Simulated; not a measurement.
Born–Oppenheimer molecular dynamics of a periodic cell of 19 atoms, SiW₈C₈F₂ (surface WC(001), adsorbate SiF2, incident energy 0.1 eV, 20° from the normal). It starts from an unrelaxed structure (largest force component 5.71 eV/Å).

The calculation used DFT LDA, scalar-relativistic, plane waves, PAW. Settings: accuracy low, PAW set soft_1, cutoff 420 eV, k mesh 2x2x1, fermi-dirac smearing 0.05 eV, no spin polarisation.

* ensemble: NVE (velocity Verlet)
* time step: 1.5 fs
* steps asked: 490
* starting velocities: zero, but for any typed in the input
* atoms held: 1, 5, 9, 13
* seed: 455898

First frame:

```xyz
19
Lattice="5.6815 0.0000 0.0000 -2.8407 4.9203 0.0000 0.0000 0.0000 19.1840" Properties=species:S:1:pos:R:3
W 0.000 0.000 1.000
C 1.420 0.820 2.395
W 0.000 0.000 3.789
C 1.420 0.820 5.184
W -1.420 2.460 1.000
C 0.000 3.280 2.395
W -1.420 2.460 3.789
C 0.000 3.280 5.184
W 2.841 0.000 1.000
C 4.261 0.820 2.395
W 2.841 0.000 3.789
C 4.261 0.820 5.184
W 1.420 2.460 1.000
C 2.841 3.280 2.395
W 1.420 2.460 3.789
C 2.841 3.280 5.184
Si 2.811 0.787 8.701
F 1.552 0.603 9.655
F 4.069 0.971 9.655
```

Q: What does the run give?

A: All steps were run.

* steps done: 490
* time covered: 735 fs
* mean temperature over the second half: 2020 K
* spread of the potential energy over the second half: 36.3 meV per atom
* mean potential energy of the second half above the start: -201.7 meV per atom

The conserved energy stayed within 3.2 meV per atom of its start (net change -0.78 meV per atom), so there is no drift, though single steps change it by up to 71 meV in the whole system, a sign of fast motions only just resolved. A run of 0.73 ps of so small a system gives no equilibrium averages. Limits of this set-up: coarse k mesh, thin slab, slab without dipole correction, PAW files made for another functional, low accuracy level.

Q: What happens to the structure?

A: Mean squared displacements from the first frame to the last: W 0.01 Å², C 0.46 Å², Si 8.41 Å², F 9.30 Å². This is one draw of velocities; another would differ in detail.

Q: How do temperature and energy run in time?

A: 
```tsv
time (fs)	T (K)	potential energy less start (eV)	conserved less start (meV/atom)
0.0	52	0.000	0.00
24.0	120	-0.128	0.27
48.0	200	-0.290	-0.05
72.0	412	-0.699	-0.03
96.0	535	-0.943	-0.25
120.0	967	-1.787	-0.63
144.0	1313	-2.459	-0.68
168.0	2429	-4.633	-1.25
192.0	2435	-4.638	-0.87
216.0	2507	-4.780	-1.04
240.0	2223	-4.230	-1.10
264.0	2826	-5.406	-1.37
288.0	1956	-3.707	-0.82
312.0	1984	-3.764	-0.94
336.0	2491	-4.741	-0.61
360.0	1902	-3.602	-0.72
384.0	1986	-3.760	-0.47
408.0	1326	-2.480	-0.45
432.0	1666	-3.146	-0.83
456.0	1450	-2.717	-0.34
480.0	2050	-3.888	-0.71
504.0	1773	-3.348	-0.58
528.0	1872	-3.538	-0.45
552.0	2259	-4.293	-0.72
576.0	1637	-3.084	-0.51
600.0	1980	-3.762	-1.20
624.0	1814	-3.428	-0.55
648.0	2165	-4.159	-3.23
672.0	2107	-4.000	-0.75
696.0	2150	-4.087	-0.93
720.0	2638	-5.032	-0.89
```

Run time: 48 min on 2 threads of Arm Neoverse V1 (shared host), peak memory 1.1 GiB.
